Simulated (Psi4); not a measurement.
**BSiN2H5 (SMILES N[SiH]1BN1): MP2/3-21G (density fitting, density fitting for correlation, sweep point 2)**

What is the vertical singlet–triplet gap of BSiN2H5 at MP2/3-21G (density fitting, density fitting for correlation, sweep point 2)? 

Program for the calculation: Psi4 1.11.

## (1) Starting point

The species is BSiN2H5 (9 atoms), meant as a singlet with charge 0. SMILES: `N[SiH]1BN1`. Geometry: relaxed at PBE0-D4/def2-TZVP. This is one conformer, not always the lowest.

Bond lengths: N1–Si2 1.702 Å, Si2–B3 1.914 Å, Si2–N4 1.755 Å, B3–N4 1.389 Å, N1–H5 1.006 Å, N1–H6 1.005 Å, Si2–H7 1.482 Å, B3–H8 1.190 Å, N4–H9 1.011 Å. Some angles: N1–Si2–B3 127.2°, N1–Si2–N4 121.8°, B3–Si2–N4 44.2°, Si2–B3–N4 61.8°, Si2–N4–B3 74.0°, N1–Si2–H7 105.5°, B3–Si2–H7 127.1°, N4–Si2–H7 113.4°, Si2–N1–H5 122.6°, Si2–N1–H6 123.2°.

## (2) A single-point energy at MP2/3-21G (density fitting, density fitting for correlation, sweep point 2)

calc.in reads:

```
memory 1600 MB

molecule {
  0 1
  N     -0.637800     1.588100     0.218200
  Si     0.258900     0.175500     0.530500
  B     -0.233900    -1.625800     0.110200
  N      0.650500    -0.971600    -0.738400
  H     -0.221300     2.503300     0.212900
  H     -1.561800     1.577300    -0.177300
  H      1.441200     0.620900     1.305200
  H     -0.741300    -2.702400     0.114400
  H      1.134000    -1.211600    -1.592900
  symmetry c1
}

set basis 3-21G
set puream true
set scf_type df
set num_frozen_docc 8

energy('mp2')
```

Command:

```sh
$ psi4 calc.in calc.out -n 1
```

calc.out:

```text
[...]
  Running in c1 symmetry.
[...]
  Nuclear repulsion =  149.962674332369971
[...]
  Multiplicity = 1
[...]
  Nalpha       = 19
  Nbeta        = 19
[...]
    Number of basis functions: 50
[...]
   @DF-RHF iter   1:  -423.07517481090065   -6.78559e-01   8.64166e-03 DIIS/ADIIS
[...]
   @DF-RHF iter  11:  -423.16126278997342   -1.41540e-11   8.95789e-09 DIIS
[...]
    Orbital Energies [Eh]
    ---------------------
    Doubly Occupied:
       1A    -68.320563     2A    -15.469479     3A    -15.450923
       4A     -7.560001     5A     -6.120796     6A     -4.218789
       7A     -4.216847     8A     -4.215859     9A     -1.158472
      10A     -1.120604    11A     -0.762616    12A     -0.672841
      13A     -0.648188    14A     -0.594268    15A     -0.529210
      16A     -0.484263    17A     -0.415874    18A     -0.411540
      19A     -0.340175
[...]
  @DF-RHF Final Energy:  -423.16126278997342
   => Energetics <=
    Nuclear Repulsion Energy =            149.9626743323699714
    One-Electron Energy =                -880.8252555272293876
    Two-Electron Energy =                 307.7013184048860239
    Total Energy =                       -423.1612627899734207
[...]
 Multipole Moments:
 ------------------------------------------------------------------------------------
     Multipole            Electronic (a.u.)      Nuclear  (a.u.)        Total (a.u.)
 ------------------------------------------------------------------------------------
 L = 1.  Multiply by 2.5417464519 to convert [e a0] to [Debye]
 Dipole X            :         -0.0115646            0.0213621            0.0097976
 Dipole Y            :         -1.9262625            2.4761916            0.5499291
 Dipole Z            :          0.1438524           -0.6704448           -0.5265923
 Magnitude           :                                                    0.7614575
[...]
```

Run time: 3.9 s. Hardware: 1 thread of Intel Xeon Platinum 8488C (Sapphire Rapids), shared host; peak memory 0.19 GiB.

## (3) The triplet, same level

job.in reads:

```
memory 1.6 GB

molecule {
  0 3
  N     -0.637800     1.588100     0.218200
  Si     0.258900     0.175500     0.530500
  B     -0.233900    -1.625800     0.110200
  N      0.650500    -0.971600    -0.738400
  H     -0.221300     2.503300     0.212900
  H     -1.561800     1.577300    -0.177300
  H      1.441200     0.620900     1.305200
  H     -0.741300    -2.702400     0.114400
  H      1.134000    -1.211600    -1.592900
  units angstrom
  symmetry c1
}

set globals {
  basis 3-21G
  reference uhf
  puream true
  scf_type df
  num_frozen_docc 8
  maxiter 100
}

e_tot, wfn = energy('mp2', return_wfn=True)
```

Command:

```sh
$ psi4 -i job.in -o job.out -n 1
```

job.out:

```text
[...]
  Running in c1 symmetry.
[...]
  Nuclear repulsion =  149.962674332369971
[...]
  Multiplicity = 3
[...]
  Nalpha       = 20
  Nbeta        = 18
[...]
    Number of basis functions: 50
[...]
   @DF-UHF iter   1:  -422.88134556092109   -4.84730e-01   8.84851e-03 ADIIS/DIIS
[...]
   @DF-UHF iter  21:  -422.98371595670005   -3.92220e-12   7.13902e-09 DIIS
[...]
   @S^2 Observed:                2.016029976E+00
[...]
    Orbital Energies [Eh]
    ---------------------
    Alpha Occupied:
       1A    -68.386675     2A    -15.488271     3A    -15.441642
       4A     -7.533665     5A     -6.185240     6A     -4.287189
       7A     -4.279277     8A     -4.278986     9A     -1.176216
      10A     -1.148301    11A     -0.792201    12A     -0.700353
      13A     -0.678939    14A     -0.599516    15A     -0.565171
      16A     -0.493859    17A     -0.461064    18A     -0.448480
      19A     -0.393860    20A     -0.170070
    Alpha Virtual:
      21A      0.139064    22A      0.210682    23A      0.235697
      24A      0.283260    25A      0.292602    26A      0.328420
[...]
  @DF-UHF Final Energy:  -422.98371595670005
   => Energetics <=
    Nuclear Repulsion Energy =            149.9626743323699714
    One-Electron Energy =                -879.9044716245630298
    Two-Electron Energy =                 306.9580813354930342
    Total Energy =                       -422.9837159567000526
  UHF NO Occupations:
  HONO-2 :   18  A 1.9968892
  HONO-1 :   19  A 1.0000000
  HONO-0 :   20  A 1.0000000
  LUNO+0 :   21  A 0.0031108
  LUNO+1 :   22  A 0.0028517
[...]
 Multipole Moments:
 ------------------------------------------------------------------------------------
     Multipole            Electronic (a.u.)      Nuclear  (a.u.)        Total (a.u.)
 ------------------------------------------------------------------------------------
 L = 1.  Multiply by 2.5417464519 to convert [e a0] to [Debye]
 Dipole X            :         -0.0057257            0.0213621            0.0156365
 Dipole Y            :         -0.9394565            2.4761916            1.5367351
 Dipole Z            :          0.6028125           -0.6704448           -0.0676323
 Magnitude           :                                                    1.5383021
[...]
```

Run time: 3.3 s. Hardware: 1 thread of Intel Xeon Platinum 8488C (Sapphire Rapids), shared host; peak memory 0.19 GiB.

## (4) Summary of results

At MP2/3-21G (density fitting, density fitting for correlation, sweep point 2), 8 core orbitals frozen:

| quantity | value |
| --- | --- |
| singlet: total energy | -423.48076 Eh |
| singlet: HOMO energy (Hartree–Fock orbitals) | -9.26 eV |
| singlet: LUMO energy (Hartree–Fock orbitals) | 4.26 eV |
| singlet: HOMO–LUMO gap (Hartree–Fock orbitals) | 13.51 eV |
| singlet: correlation energy (8 core orbitals frozen) | -319.5 mEh |
| triplet: total energy | -423.28687 Eh |
| triplet: HOMO energy (Hartree–Fock orbitals) (highest over α and β) | -4.63 eV |
| triplet: LUMO energy (Hartree–Fock orbitals) (lowest over α and β) | -0.73 eV |
| triplet: correlation energy (8 core orbitals frozen) | -303.2 mEh |
| triplet: ⟨S²⟩ of the reference determinant | 2.016 |
| vertical energy of the triplet above the singlet | 5.276 eV |

In words: At this shape the triplet lies 5.28 eV (122 kcal/mol) above the singlet.
